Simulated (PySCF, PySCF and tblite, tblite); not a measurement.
# C9H9FO: conformers and averaged spectra, part 2 of 4

PySCF and tblite. Atoms count from 0. The steps go on from the part before.

### Step 5. Shieldings, conformer 1: PBE0/6-31G*

The job: settings as JSON, then the geometry in Å.

```
{"job": {"xc": "PBE0", "basis": "6-31G*", "kind": "nmr", "pop": true}, "charge": 0, "multiplicity": 1}
C     -0.476949    -2.718110    -0.158473
C     -0.414185    -1.608818     0.568005
C      0.132190    -0.327553     0.100381
C      1.380571    -0.264462    -0.534573
O      2.151737    -1.362046    -0.734791
C      1.889938     0.959971    -0.956767
C      1.168403     2.117777    -0.758450
C     -0.061947     2.072429    -0.123668
C     -0.575511     0.862285     0.309276
C     -1.916506     0.797210     0.989127
F     -2.543537     2.015664     1.009551
H     -0.879377    -3.633156     0.242465
H     -0.176978    -2.746562    -1.194345
H     -0.783851    -1.616481     1.586845
H      1.713758    -2.138593    -0.357164
H      2.854545     0.970463    -1.438193
H      1.565301     3.063111    -1.094601
H     -0.627831     2.976568     0.034673
H     -2.590919     0.104969     0.470438
H     -1.814002     0.486012     2.037228
```

The program printed:

```text
coarse grid: 17528 points
cycle   1  E = -522.7768343867  dE =  1.969e+00  |g| = 7.576e-01  |ddm| = 4.584e+00
cycle   2  E = -522.7057423506  dE =  7.109e-02  |g| = 1.001e+00  |ddm| = 1.654e+00
cycle   3  E = -522.8865693605  dE = -1.808e-01  |g| = 1.522e-01  |ddm| = 1.030e+00
cycle   4  E = -522.8919163803  dE = -5.347e-03  |g| = 5.467e-02  |ddm| = 2.318e-01
cycle   5  E = -522.8926190680  dE = -7.027e-04  |g| = 2.094e-02  |ddm| = 7.318e-02
cycle   6  E = -522.8927283323  dE = -1.093e-04  |g| = 3.761e-03  |ddm| = 2.241e-02
cycle   7  E = -522.8927313961  dE = -3.064e-06  |g| = 1.376e-03  |ddm| = 4.542e-03
final grid: 172032 points
cycle   8  E = -522.8094759793  dE = -5.182e-05  |g| = 1.018e-02  |ddm| = 3.859e-02
cycle   9  E = -522.8094597632  dE =  1.622e-05  |g| = 1.388e-02  |ddm| = 2.349e-02
cycle  10  E = -522.8095005811  dE = -4.082e-05  |g| = 1.822e-03  |ddm| = 1.404e-02
cycle  11  E = -522.8095012766  dE = -6.955e-07  |g| = 3.679e-04  |ddm| = 1.999e-03
cycle  12  E = -522.8095013007  dE = -2.406e-08  |g| = 2.034e-04  |ddm| = 5.610e-04
cycle  13  E = -522.8095013120  dE = -1.135e-08  |g| = 3.490e-05  |ddm| = 2.547e-04
cycle  14  E = -522.8095013122  dE = -2.292e-10  |g| = 1.752e-05  |ddm| = 5.063e-05
converged SCF energy = -522.8095013122

GIAO shielding tensors (ppm)
atom      isotropic    diamagn.    paramagn.     s11        s22        s33       span
  0 C       83.120     259.512    -176.392    -14.245     88.071    175.535    189.780
  1 C       68.036     260.247    -192.211    -39.482     73.061    170.528    210.010
  2 C       83.706     259.011    -175.305     23.669     57.807    169.644    145.975
  3 C       50.233     253.472    -203.239    -22.837     34.542    138.995    161.832
  4 O      233.078     396.589    -163.511    172.128    191.021    336.084    163.957
  5 C       87.283     258.290    -171.007     12.345     70.226    179.277    166.932
  6 C       72.412     257.692    -185.279    -22.814     55.172    184.878    207.692
  7 C       86.941     258.970    -172.029     -2.754     69.946    193.631    196.385
  8 C       64.948     253.784    -188.836    -16.220     41.719    169.346    185.565
  9 C      115.792     248.192    -132.400     83.894     96.326    167.157     83.264
 10 F      440.414     467.124     -26.710    407.056    445.528    468.658     61.602
 11 H       26.745      29.571      -2.827     23.594     26.445     30.194      6.600
 12 H       26.787      33.328      -6.541     22.909     26.000     31.453      8.544
 13 H       25.756      32.361      -6.606     23.243     24.881     29.143      5.900
 14 H       26.974      32.237      -5.263     16.526     27.460     36.935     20.409
 15 H       25.488      28.835      -3.347     21.669     26.007     28.789      7.120
 16 H       24.957      27.909      -2.952     21.367     25.914     27.592      6.225
 17 H       25.305      30.282      -4.977     20.745     25.162     30.007      9.262
 18 H       26.784      30.262      -3.479     20.586     28.303     31.462     10.875
 19 H       26.636      30.035      -3.398     20.962     28.251     30.696      9.734
```

Run time: 30 s. Hardware: 1 thread of Arm Neoverse V1, shared host.

In short: HOMO -6.21 eV, LUMO -0.75 eV; dipole 2.13 D.

### Step 6. Shieldings, conformer 2: PBE0/6-31G*

The job: settings as JSON, then the geometry in Å.

```
{"job": {"xc": "PBE0", "basis": "6-31G*", "kind": "nmr", "pop": false}, "charge": 0, "multiplicity": 1}
C     -0.217897    -2.681655     0.579791
C      0.345039    -1.503107     0.815311
C     -0.113242    -0.228829     0.242379
C     -1.463681     0.144652     0.303780
O     -2.405143    -0.629891     0.895875
C     -1.877898     1.360820    -0.230572
C     -0.964947     2.206853    -0.824418
C      0.373364     1.855270    -0.879918
C      0.801766     0.649278    -0.349200
C      2.255832     0.272479    -0.430814
F      2.842710     0.267797     0.819700
H      0.159450    -3.585021     1.028864
H     -1.042502    -2.803389    -0.105934
H      1.207848    -1.439046     1.465659
H     -1.983998    -1.414938     1.276340
H     -2.923254     1.616529    -0.164204
H     -1.294209     3.146604    -1.240077
H      1.088492     2.520766    -1.339364
H      2.388864    -0.737899    -0.834929
H      2.818260     0.993406    -1.031308
```

The program printed:

```text
coarse grid: 17528 points
cycle   1  E = -522.7801331718  dE =  1.952e+00  |g| = 7.558e-01  |ddm| = 4.590e+00
cycle   2  E = -522.7180011499  dE =  6.213e-02  |g| = 9.849e-01  |ddm| = 1.546e+00
cycle   3  E = -522.8894291082  dE = -1.714e-01  |g| = 1.331e-01  |ddm| = 9.332e-01
cycle   4  E = -522.8932929666  dE = -3.864e-03  |g| = 5.112e-02  |ddm| = 2.065e-01
cycle   5  E = -522.8938787381  dE = -5.858e-04  |g| = 2.154e-02  |ddm| = 7.287e-02
cycle   6  E = -522.8939950483  dE = -1.163e-04  |g| = 3.891e-03  |ddm| = 2.389e-02
cycle   7  E = -522.8939985107  dE = -3.462e-06  |g| = 1.394e-03  |ddm| = 4.608e-03
final grid: 172032 points
cycle   8  E = -522.8099208185  dE = -4.392e-05  |g| = 1.047e-02  |ddm| = 3.788e-02
cycle   9  E = -522.8099016355  dE =  1.918e-05  |g| = 1.456e-02  |ddm| = 2.431e-02
cycle  10  E = -522.8099466763  dE = -4.504e-05  |g| = 1.800e-03  |ddm| = 1.456e-02
cycle  11  E = -522.8099473813  dE = -7.051e-07  |g| = 3.434e-04  |ddm| = 2.022e-03
cycle  12  E = -522.8099474027  dE = -2.136e-08  |g| = 1.883e-04  |ddm| = 5.372e-04
cycle  13  E = -522.8099474124  dE = -9.732e-09  |g| = 3.171e-05  |ddm| = 2.386e-04
cycle  14  E = -522.8099474126  dE = -1.744e-10  |g| = 1.865e-05  |ddm| = 4.929e-05
converged SCF energy = -522.8099474126

GIAO shielding tensors (ppm)
atom      isotropic    diamagn.    paramagn.     s11        s22        s33       span
  0 C       82.555     259.872    -177.317    -15.069     87.656    175.079    190.148
  1 C       65.887     259.719    -193.832    -42.701     69.886    170.476    213.177
  2 C       77.073     258.304    -181.230     15.789     49.463    165.968    150.180
  3 C       49.509     253.653    -204.144    -23.615     33.432    138.711    162.325
  4 O      230.511     396.809    -166.298    170.763    188.522    332.250    161.486
  5 C       85.098     258.342    -173.244      8.998     66.527    179.768    170.771
  6 C       73.261     257.382    -184.120    -20.432     56.174    184.042    204.475
  7 C       80.415     261.067    -180.652     -6.964     74.974    173.236    180.200
  8 C       67.449     254.918    -187.469    -14.908     38.927    178.329    193.238
  9 C      112.930     245.272    -132.342     86.041    100.847    151.902     65.861
 10 F      420.575     472.555     -51.981    389.783    397.787    474.154     84.371
 11 H       26.629      29.663      -3.033     23.535     26.348     30.004      6.469
 12 H       26.780      33.449      -6.669     22.922     26.017     31.402      8.479
 13 H       24.932      31.860      -6.928     21.488     23.855     29.453      7.965
 14 H       26.897      32.219      -5.322     16.639     27.289     36.763     20.123
 15 H       25.379      28.754      -3.376     21.641     25.764     28.731      7.089
 16 H       25.092      27.805      -2.713     21.545     26.145     27.587      6.043
 17 H       25.597      30.601      -5.004     21.903     25.872     29.016      7.112
 18 H       26.656      30.173      -3.517     25.090     26.154     28.723      3.633
 19 H       27.086      28.947      -1.861     22.616     27.726     30.916      8.300
```

Run time: 28 s. Hardware: 1 thread of Arm Neoverse V1, shared host; peak memory 0.89 GiB.

In short: HOMO -6.27 eV, LUMO -0.81 eV; dipole 1.35 D.

### Step 7. Shieldings, conformer 3: PBE0/6-31G*

The job: settings as JSON, then the geometry in Å.

```
{"job": {"xc": "PBE0", "basis": "6-31G*", "kind": "nmr", "pop": false}, "charge": 0, "multiplicity": 1}
C     -1.557231     2.249151     0.105775
C     -0.296248     1.849100     0.024124
C      0.183075     0.469522     0.110257
C      1.362274     0.246308     0.842674
O      1.963540     1.322197     1.422069
C      1.883481    -1.030830     0.980374
C      1.247500    -2.105017     0.385339
C      0.098456    -1.901366    -0.352828
C     -0.434254    -0.626160    -0.499538
C     -1.652681    -0.456392    -1.364868
F     -1.663978    -1.380482    -2.385137
H     -1.815457     3.293357     0.055369
H     -2.374257     1.565012     0.259029
H      0.493441     2.585389    -0.053194
H      2.758336     1.035492     1.887930
H      2.789853    -1.178986     1.552969
H      1.653803    -3.098790     0.494403
H     -0.388104    -2.733543    -0.837314
H     -2.576249    -0.625474    -0.797030
H     -1.680448     0.532191    -1.833440
```

The program printed:

```text
coarse grid: 17528 points
cycle   1  E = -522.7718131768  dE =  1.959e+00  |g| = 7.573e-01  |ddm| = 4.607e+00
cycle   2  E = -522.7171566702  dE =  5.466e-02  |g| = 9.653e-01  |ddm| = 1.596e+00
cycle   3  E = -522.8850737667  dE = -1.679e-01  |g| = 1.154e-01  |ddm| = 9.382e-01
cycle   4  E = -522.8879316183  dE = -2.858e-03  |g| = 3.685e-02  |ddm| = 1.701e-01
cycle   5  E = -522.8882196872  dE = -2.881e-04  |g| = 1.705e-02  |ddm| = 5.711e-02
cycle   6  E = -522.8882924040  dE = -7.272e-05  |g| = 4.206e-03  |ddm| = 2.002e-02
cycle   7  E = -522.8882964943  dE = -4.090e-06  |g| = 1.456e-03  |ddm| = 5.250e-03
final grid: 172032 points
cycle   8  E = -522.8059468139  dE = -5.587e-05  |g| = 1.042e-02  |ddm| = 4.363e-02
cycle   9  E = -522.8059299475  dE =  1.687e-05  |g| = 1.410e-02  |ddm| = 2.506e-02
cycle  10  E = -522.8059727522  dE = -4.280e-05  |g| = 1.919e-03  |ddm| = 1.512e-02
cycle  11  E = -522.8059735780  dE = -8.258e-07  |g| = 3.633e-04  |ddm| = 2.319e-03
cycle  12  E = -522.8059736022  dE = -2.417e-08  |g| = 2.084e-04  |ddm| = 6.240e-04
cycle  13  E = -522.8059736133  dE = -1.116e-08  |g| = 3.616e-05  |ddm| = 2.376e-04
cycle  14  E = -522.8059736136  dE = -2.451e-10  |g| = 1.843e-05  |ddm| = 5.002e-05
converged SCF energy = -522.8059736136

GIAO shielding tensors (ppm)
atom      isotropic    diamagn.    paramagn.     s11        s22        s33       span
  0 C       80.863     259.073    -178.210    -12.968     82.676    172.881    185.850
  1 C       69.265     257.311    -188.046    -35.371     70.725    172.441    207.812
  2 C       78.258     255.289    -177.031     22.065     42.368    170.341    148.277
  3 C       49.642     253.608    -203.966    -27.436     41.816    134.546    161.982
  4 O      221.290     390.071    -168.782    183.083    224.798    255.989     72.907
  5 C       89.039     262.168    -173.129     15.674     83.896    167.545    151.870
  6 C       73.886     257.879    -183.993    -20.985     58.801    183.840    204.825
  7 C       82.669     259.401    -176.732     -8.920     65.989    190.937    199.857
  8 C       63.755     254.259    -190.504    -13.385     30.734    173.917    187.302
  9 C      116.611     247.863    -131.252     88.926     97.016    163.890     74.964
 10 F      419.636     469.116     -49.480    389.132    405.364    464.412     75.280
 11 H       26.787      29.110      -2.323     23.927     26.438     29.997      6.071
 12 H       27.540      34.040      -6.501     23.446     26.958     32.214      8.768
 13 H       25.075      30.659      -5.584     21.608     24.101     29.517      7.909
 14 H       28.459      28.461      -0.002     20.642     27.069     37.666     17.024
 15 H       26.074      29.941      -3.867     22.267     26.726     29.229      6.962
 16 H       25.074      28.058      -2.984     21.377     26.065     27.780      6.403
 17 H       25.000      30.481      -5.482     20.568     24.594     29.836      9.268
 18 H       26.671      30.388      -3.717     21.694     28.242     30.077      8.383
 19 H       26.448      31.035      -4.587     20.327     26.166     32.851     12.524
```

Wall time 28 s (1 thread of Arm Neoverse V1, shared host).

In short: HOMO -6.18 eV, LUMO -0.50 eV; dipole 2.32 D.

### Step 8. Shieldings, conformer 4: PBE0/6-31G*

The job: settings as JSON, then the geometry in Å.

```
{"job": {"xc": "PBE0", "basis": "6-31G*", "kind": "nmr", "pop": false}, "charge": 0, "multiplicity": 1}
C      1.753005    -2.049793    -0.313758
C      0.484258    -1.800587    -0.023020
C     -0.156847    -0.484477    -0.048943
C     -1.443588    -0.408125    -0.611162
O     -1.998070    -1.557004    -1.086041
C     -2.113768     0.802444    -0.690524
C     -1.524807     1.954266    -0.200467
C     -0.275177     1.890170     0.383013
C      0.411256     0.683662     0.466617
C      1.750382     0.674816     1.149280
F      2.771752     0.934629     0.254209
H      2.143146    -3.053687    -0.293842
H      2.442033    -1.278066    -0.610169
H     -0.191722    -2.617342     0.197121
H     -2.870651    -1.367990    -1.451738
H     -3.098475     0.839333    -1.138328
H     -2.047271     2.896151    -0.268116
H      0.179643     2.785081     0.780409
H      1.806969     1.465486     1.904909
H      1.972784    -0.298286     1.597514
```

The program printed:

```text
coarse grid: 17528 points
cycle   1  E = -522.7726491542  dE =  1.950e+00  |g| = 7.588e-01  |ddm| = 4.606e+00
cycle   2  E = -522.7158465227  dE =  5.680e-02  |g| = 9.748e-01  |ddm| = 1.568e+00
cycle   3  E = -522.8862824721  dE = -1.704e-01  |g| = 1.133e-01  |ddm| = 9.219e-01
cycle   4  E = -522.8890297283  dE = -2.747e-03  |g| = 3.562e-02  |ddm| = 1.633e-01
cycle   5  E = -522.8893036547  dE = -2.739e-04  |g| = 1.529e-02  |ddm| = 5.322e-02
cycle   6  E = -522.8893585550  dE = -5.490e-05  |g| = 4.337e-03  |ddm| = 1.773e-02
cycle   7  E = -522.8893629028  dE = -4.348e-06  |g| = 1.494e-03  |ddm| = 5.349e-03
final grid: 172032 points
cycle   8  E = -522.8063779062  dE = -5.470e-05  |g| = 1.050e-02  |ddm| = 4.595e-02
cycle   9  E = -522.8063604396  dE =  1.747e-05  |g| = 1.421e-02  |ddm| = 2.533e-02
cycle  10  E = -522.8064046456  dE = -4.421e-05  |g| = 1.999e-03  |ddm| = 1.527e-02
cycle  11  E = -522.8064055476  dE = -9.021e-07  |g| = 3.876e-04  |ddm| = 2.457e-03
cycle  12  E = -522.8064055765  dE = -2.886e-08  |g| = 2.075e-04  |ddm| = 6.342e-04
cycle  13  E = -522.8064055875  dE = -1.102e-08  |g| = 3.713e-05  |ddm| = 2.344e-04
cycle  14  E = -522.8064055878  dE = -2.581e-10  |g| = 1.868e-05  |ddm| = 4.979e-05
converged SCF energy = -522.8064055878

GIAO shielding tensors (ppm)
atom      isotropic    diamagn.    paramagn.     s11        s22        s33       span
  0 C       78.578     259.091    -180.513    -13.260     74.824    174.169    187.429
  1 C       70.496     257.561    -187.065    -33.894     73.925    171.458    205.351
  2 C       73.195     255.054    -181.859     16.015     33.629    169.941    153.927
  3 C       49.217     253.774    -204.557    -28.060     41.221    134.490    162.550
  4 O      220.590     390.065    -169.475    182.250    224.270    255.250     73.000
  5 C       87.336     262.207    -174.871     13.138     81.437    167.432    154.294
  6 C       74.659     257.675    -183.016    -19.252     59.876    183.353    202.605
  7 C       76.905     260.587    -183.681    -12.610     68.989    174.337    186.947
  8 C       67.109     255.597    -188.487    -12.253     32.350    181.231    193.483
  9 C      114.227     245.623    -131.396     90.963    100.280    151.438     60.475
 10 F      400.900     472.311     -71.411    348.466    393.023    461.209    112.743
 11 H       26.727      29.141      -2.414     24.285     26.151     29.746      5.461
 12 H       26.538      33.435      -6.897     22.310     26.540     30.763      8.454
 13 H       25.128      30.737      -5.609     21.740     24.246     29.397      7.657
 14 H       28.424      28.492      -0.068     20.601     27.021     37.650     17.049
 15 H       25.977      29.897      -3.920     22.159     26.564     29.208      7.049
 16 H       25.146      27.992      -2.846     21.451     26.205     27.783      6.332
 17 H       25.179      30.849      -5.670     21.241     25.151     29.146      7.905
 18 H       26.879      29.349      -2.470     23.251     27.345     30.040      6.790
 19 H       26.711      30.922      -4.211     24.247     27.355     28.529      4.282
```

Wall time 29 s (1 thread of Arm Neoverse V1, shared host); peak memory 0.87 GiB.

In short: HOMO -6.20 eV, LUMO -0.53 eV; dipole 2.82 D.

### Step 9. Shieldings, conformer 5: PBE0/6-31G*

The job: settings as JSON, then the geometry in Å.

```
{"job": {"xc": "PBE0", "basis": "6-31G*", "kind": "nmr", "pop": false}, "charge": 0, "multiplicity": 1}
C     -1.150767    -2.316366    -0.512344
C     -0.005370    -1.802970    -0.089517
C      0.329667    -0.369834    -0.077805
C      1.547892     0.037745    -0.643239
O      2.394488    -0.844647    -1.236012
C      1.920946     1.375621    -0.637569
C      1.088369     2.320974    -0.073635
C     -0.113366     1.934254     0.491422
C     -0.498473     0.600171     0.496727
C     -1.803956     0.232682     1.145261
F     -2.839177     0.260041     0.228854
H     -1.332450    -3.378184    -0.495393
H     -1.942647    -1.699603    -0.900708
H      0.776111    -2.465540     0.274852
H      2.005926    -1.728630    -1.229392
H      2.863033     1.646600    -1.086546
H      1.376908     3.360765    -0.074231
H     -0.763235     2.673197     0.935703
H     -1.787633    -0.780965     1.557780
H     -2.071413     0.955367     1.922756
```

The program printed:

```text
coarse grid: 17528 points
cycle   1  E = -522.7731901333  dE =  1.951e+00  |g| = 7.617e-01  |ddm| = 4.591e+00
cycle   2  E = -522.7053964518  dE =  6.779e-02  |g| = 1.001e+00  |ddm| = 1.595e+00
cycle   3  E = -522.8850569545  dE = -1.797e-01  |g| = 1.360e-01  |ddm| = 9.676e-01
cycle   4  E = -522.8891539623  dE = -4.097e-03  |g| = 5.102e-02  |ddm| = 2.119e-01
cycle   5  E = -522.8897492078  dE = -5.952e-04  |g| = 2.054e-02  |ddm| = 7.166e-02
cycle   6  E = -522.8898545010  dE = -1.053e-04  |g| = 3.836e-03  |ddm| = 2.261e-02
cycle   7  E = -522.8898577229  dE = -3.222e-06  |g| = 1.439e-03  |ddm| = 4.707e-03
final grid: 172032 points
cycle   8  E = -522.8067526176  dE = -4.832e-05  |g| = 1.076e-02  |ddm| = 4.001e-02
cycle   9  E = -522.8067315505  dE =  2.107e-05  |g| = 1.506e-02  |ddm| = 2.558e-02
cycle  10  E = -522.8067798297  dE = -4.828e-05  |g| = 1.859e-03  |ddm| = 1.542e-02
cycle  11  E = -522.8067806127  dE = -7.829e-07  |g| = 3.616e-04  |ddm| = 2.189e-03
cycle  12  E = -522.8067806386  dE = -2.594e-08  |g| = 1.823e-04  |ddm| = 5.545e-04
cycle  13  E = -522.8067806476  dE = -8.963e-09  |g| = 3.178e-05  |ddm| = 2.340e-04
cycle  14  E = -522.8067806478  dE = -1.969e-10  |g| = 1.582e-05  |ddm| = 4.611e-05
converged SCF energy = -522.8067806478

GIAO shielding tensors (ppm)
atom      isotropic    diamagn.    paramagn.     s11        s22        s33       span
  0 C       72.080     258.807    -186.727    -26.239     68.401    174.078    200.316
  1 C       74.637     260.336    -185.699    -28.083     82.906    169.088    197.171
  2 C       75.392     258.487    -183.096     16.002     44.654    165.519    149.516
  3 C       48.746     253.590    -204.844    -28.451     39.301    135.388    163.839
  4 O      223.458     394.651    -171.192    175.546    212.293    282.537    106.991
  5 C       85.733     258.185    -172.452     11.257     66.992    178.949    167.691
  6 C       73.078     257.430    -184.352    -22.041     56.809    184.465    206.506
  7 C       77.955     260.946    -182.991    -11.125     69.985    175.007    186.132
  8 C       67.254     255.779    -188.525    -13.050     34.820    179.993    193.043
  9 C      113.812     245.551    -131.739     90.955    100.407    150.073     59.117
 10 F      397.107     472.677     -75.570    339.158    391.027    461.137    121.979
 11 H       26.467      29.368      -2.901     23.601     26.247     29.553      5.952
 12 H       26.247      33.331      -7.084     21.655     26.459     30.626      8.971
 13 H       25.619      31.690      -6.071     23.166     25.096     28.595      5.430
 14 H       27.929      31.094      -3.165     18.313     28.992     36.483     18.170
 15 H       25.427      28.302      -2.876     21.551     25.935     28.794      7.243
 16 H       24.960      27.813      -2.853     21.361     25.943     27.576      6.215
 17 H       25.217      30.972      -5.755     21.254     25.238     29.159      7.905
 18 H       26.808      31.102      -4.293     24.264     27.546     28.615      4.351
 19 H       26.913      29.475      -2.562     23.235     27.311     30.195      6.960
```

Run time: 29 s. Hardware: 1 thread of Arm Neoverse V1, shared host.

In short: HOMO -6.28 eV, LUMO -0.62 eV; dipole 1.52 D.

(Part 2 of 4 ends here.)
